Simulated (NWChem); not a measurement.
Molecule: trans-dichloroethylene (C₂H₂Cl₂); SMILES Cl/C=C/Cl

Program: NWChem. Pople sets run with spherical d functions. The geometry was optimised at PBE0/def2-SVP. Total energies compare along this basis series because the functional is fixed.

| level | basis functions | energy (Ha) | highest occupied level (eV) | orbital gap (eV) |
|---|---|---|---|---|
| B3LYP/STO-3G | 30 | -986.7873 | -5.68 | 7.43 |
| B3LYP/3-21G | 48 | -992.9348 | -7.14 | 6.63 |
| B3LYP/6-31G* | 68 | -997.7695 | -6.97 | 6.49 |
| B3LYP/6-31+G* | 84 | -997.7756 | -7.15 | 6.26 |
| B3LYP/def2-SVP | 74 | -997.4632 | -6.89 | 6.36 |
| B3LYP/def2-SVPD | 110 | -997.4844 | -7.23 | 6.22 |
| B3LYP/def2-TZVP | 148 | -997.8740 | -7.10 | 6.20 |
| B3LYP/6-311++G** | 118 | -997.8587 | -7.20 | 6.22 |
| B3LYP/aug-cc-pVTZ | 238 | -997.8871 | -7.17 | 6.15 |
